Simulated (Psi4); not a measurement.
**B2H4F2 (SMILES [BH2-]1[F+][BH2-][F+]1): OMP2/cc-pVDZ (density fitting for correlation)**

What is the vertical singlet–triplet gap of B2H4F2 at OMP2/cc-pVDZ (density fitting for correlation)? The job is set up through a Python script.

Program for the calculation: Psi4 1.11.

## 1. Starting point

The species is B2H4F2 (8 atoms), meant as a singlet with charge 0. As SMILES, `[BH2-]1[F+][BH2-][F+]1`. Geometry: relaxed at PBE0-D4/def2-TZVP.

Bond lengths: B1–F2 1.538 Å, F2–B3 1.538 Å, B1–F4 1.538 Å, B3–F4 1.538 Å, B1–H5 1.190 Å, B1–H6 1.190 Å, B3–H7 1.190 Å, B3–H8 1.190 Å. Some angles: B1–F2–B3 91.9°, F2–B1–F4 88.1°, F2–B3–F4 88.1°, B1–F4–B3 91.9°, F2–B1–H5 110.0°, F2–B1–H6 110.0°, F4–B1–H5 110.0°, F4–B1–H6 110.0°, F2–B3–H7 110.0°, F2–B3–H8 110.0°.

## 2. A single-point energy at OMP2/cc-pVDZ (density fitting for correlation)

Contents of run.py:

```python
import psi4

psi4.set_memory(2200000000)
psi4.set_num_threads(1)
psi4.set_output_file('output.dat', False)

molecule = psi4.geometry("""
B     -0.92218635     1.79013756    -0.55520154
F      1.20432246     1.01289320     1.26725034
B      0.92218635    -1.78994859     0.55539051
F     -1.20337760    -1.01270423    -1.26819520
H     -0.06803014     2.94287049    -2.28713553
H     -2.72158356     2.47251766     0.60849181
H      2.72158356    -2.47384047    -0.60773592
H      0.06689630    -2.94192563     2.28713553
units au
symmetry c1
no_reorient
no_com
""")

psi4.set_options({
    'basis': 'cc-pVDZ',
    'puream': True,
    'e_convergence': 1e-09,
    'd_convergence': 1e-08,
    'scf_type': 'pk',
    'num_frozen_docc': 4,
})

e_tot, wfn = psi4.energy("omp2", return_wfn=True)
print('E =', round(e_tot, 9))
```

Command:

```console
$ python run.py
```

output.dat:

```text
[...]
  Running in c1 symmetry.
[...]
  Nuclear repulsion =  118.500675984207220
[...]
  Multiplicity = 1
[...]
  Nalpha       = 16
  Nbeta        = 16
[...]
    Number of basis functions: 76
[...]
   @RHF iter   1:  -250.60587206483578   -9.07983e-01   3.03204e-03 DIIS/ADIIS
[...]
   @RHF iter  10:  -250.63418328195303   -9.94760e-13   2.40716e-09 DIIS
[...]
    Orbital Energies [Eh]
    ---------------------
    Doubly Occupied:
       1A    -26.364738     2A    -26.364690     3A     -7.697695
       4A     -7.697671     5A     -1.702226     6A     -1.641549
       7A     -0.864646     8A     -0.864627     9A     -0.779004
      10A     -0.775273    11A     -0.712202    12A     -0.684651
      13A     -0.635593    14A     -0.571636    15A     -0.516901
      16A     -0.480718
[...]
  @RHF Final Energy:  -250.63418328195303
   => Energetics <=
    Nuclear Repulsion Energy =            118.5006759842072199
    One-Electron Energy =                -581.5620730998120962
    Two-Electron Energy =                 212.4272138336518765
    Total Energy =                       -250.6341832819530282
[...]
 Multipole Moments:
 ------------------------------------------------------------------------------------
     Multipole            Electronic (a.u.)      Nuclear  (a.u.)        Total (a.u.)
 ------------------------------------------------------------------------------------
 L = 1.  Multiply by 2.5417464519 to convert [e a0] to [Debye]
 Dipole X            :         -0.0074209            0.0073699           -0.0000510
 Dipole Y            :         -0.0020020            0.0022676            0.0002657
 Dipole Z            :          0.0070301           -0.0068030            0.0002271
 Magnitude           :                                                    0.0003532
[...]
	Warning: cc_lambda option is changed to TRUE
	For this residual convergence, default PCG convergence is:     1.00e-07
[...]
	DF-MP2 Total Energy (a.u.)         :  -251.20107293788428
[...]
	DF-MP2 Total Energy (a.u.)         :  -251.20722004244527
[...]
	DF-OMP2 Total Energy (a.u.)        :  -251.20722004244084
[...]
```

Standard output:

```text
E = -251.207220042
```

Run time: 14 s. Hardware: 1 thread of AMD EPYC 7R43 (Zen 3), shared host; peak memory 0.27 GiB.

## 3. The triplet

Contents of job.py:

```python
import psi4

psi4.set_memory(2200000000)
psi4.set_num_threads(1)
psi4.set_output_file('psi4.out', False)

mol = psi4.geometry("""
0 3
B
F 1 1.53803
B 2 1.537555 1 91.90819
F 1 1.537654 2 88.09232 3 -0.02888
H 1 1.190116 4 110.01073 3 110.64568
H 1 1.190079 5 123.15035 4 -132.28927
H 3 1.190167 2 110.01955 1 110.63942
H 3 1.190062 7 123.14405 2 -132.31119
units angstrom
symmetry c1
no_reorient
no_com
""")

psi4.set_options({
    'reference': 'uhf',
    'puream': True,
    'e_convergence': 1e-09,
    'd_convergence': 1e-08,
    'scf_type': 'pk',
    'num_frozen_docc': 4,
    'maxiter': 100,
})

e = psi4.energy('omp2/cc-pVDZ', molecule=mol)
print(f'total energy {e:.8f} hartree = {e * 27.211386:.5f} eV')
for k, v in sorted(psi4.core.scalar_variables().items()):
    print(f'{k:45s} {v:18.10f}')
```

Command:

```console
$ python job.py
```

psi4.out:

```text
[...]
  Running in c1 symmetry.
[...]
  Nuclear repulsion =  118.500659089444312
[...]
  Multiplicity = 3
[...]
  Nalpha       = 17
  Nbeta        = 15
[...]
    Number of basis functions: 76
[...]
   @UHF iter   1:  -250.23712672477058   -5.39238e-01   2.77609e-03 DIIS/ADIIS
[...]
   @UHF iter  16:  -250.26742646438797   -1.50635e-12   6.10042e-09 DIIS
[...]
   @S^2 Observed:                2.016669243E+00
[...]
    Orbital Energies [Eh]
    ---------------------
    Alpha Occupied:
       1A    -26.399685     2A    -26.399657     3A     -7.705537
       4A     -7.705439     5A     -1.732298     6A     -1.673546
       7A     -0.890296     8A     -0.886867     9A     -0.814902
      10A     -0.795063    11A     -0.748069    12A     -0.708362
      13A     -0.697498    14A     -0.612346    15A     -0.578651
      16A     -0.541678    17A     -0.109580
    Alpha Virtual:
      18A      0.156251    19A      0.184780    20A      0.237143
      21A      0.266881    22A      0.270164    23A      0.311944
      24A      0.324277    25A      0.344343    26A      0.441513
[...]
  @UHF Final Energy:  -250.26742646438797
   => Energetics <=
    Nuclear Repulsion Energy =            118.5006590894443121
    One-Electron Energy =                -580.8158083356345287
    Two-Electron Energy =                 212.0477227818022641
    Total Energy =                       -250.2674264643879667
  UHF NO Occupations:
  HONO-2 :   15  A 1.9977955
  HONO-1 :   16  A 1.0000000
  HONO-0 :   17  A 1.0000000
  LUNO+0 :   18  A 0.0022045
  LUNO+1 :   19  A 0.0017227
[...]
 Multipole Moments:
 ------------------------------------------------------------------------------------
     Multipole            Electronic (a.u.)      Nuclear  (a.u.)        Total (a.u.)
 ------------------------------------------------------------------------------------
 L = 1.  Multiply by 2.5417464519 to convert [e a0] to [Debye]
 Dipole X            :          0.0010897           -0.0012797           -0.0001901
 Dipole Y            :         -0.0002943           -0.0002850           -0.0005793
 Dipole Z            :          0.0006930           -0.0001841            0.0005089
 Magnitude           :                                                    0.0007941
[...]
	Warning: cc_lambda option is changed to TRUE
	For this residual convergence, default PCG convergence is:     1.00e-07
[...]
	DF-SCS-MP2 Total Energy (a.u.)     :  -250.88425724571883
	DF-SOS-MP2 Total Energy (a.u.)     :  -250.87546095023379
[...]
	DF-SCS-OMP2 Total Energy (a.u.)    :  -250.89341842093663
	DF-SOS-OMP2 Total Energy (a.u.)    :  -250.83510772780230
	DF-SCS(N)-OMP2 Total Energy (a.u.) :  -250.56238497628448
[...]
	DF-OMP2 Total Energy (a.u.)        :  -250.91327260535101
[...]
```

Wall time 39 s (1 thread of AMD EPYC 7R43 (Zen 3), shared host); peak memory 0.26 GiB.

## 4. Summary of results

Level: OMP2/cc-pVDZ (density fitting for correlation), 4 core orbitals frozen.

| quantity | value |
| --- | --- |
| singlet: total energy | -251.20722 Eh |
| singlet: HOMO energy (Hartree–Fock orbitals) | -13.08 eV |
| singlet: LUMO energy (Hartree–Fock orbitals) | 4.19 eV |
| singlet: HOMO–LUMO gap (Hartree–Fock orbitals) | 17.27 eV |
| singlet: correlation energy (4 core orbitals frozen) | -573.0 mEh |
| triplet: total energy | -250.91327 Eh |
| triplet: HOMO energy (Hartree–Fock orbitals) (highest over α and β) | -2.98 eV |
| triplet: correlation energy (4 core orbitals frozen) | -645.8 mEh |
| triplet: ⟨S²⟩ of the reference determinant | 2.017 |
| vertical energy of the triplet above the singlet | 7.999 eV |

**Reading.** At this shape the triplet lies 8.00 eV (184 kcal/mol) above the singlet.
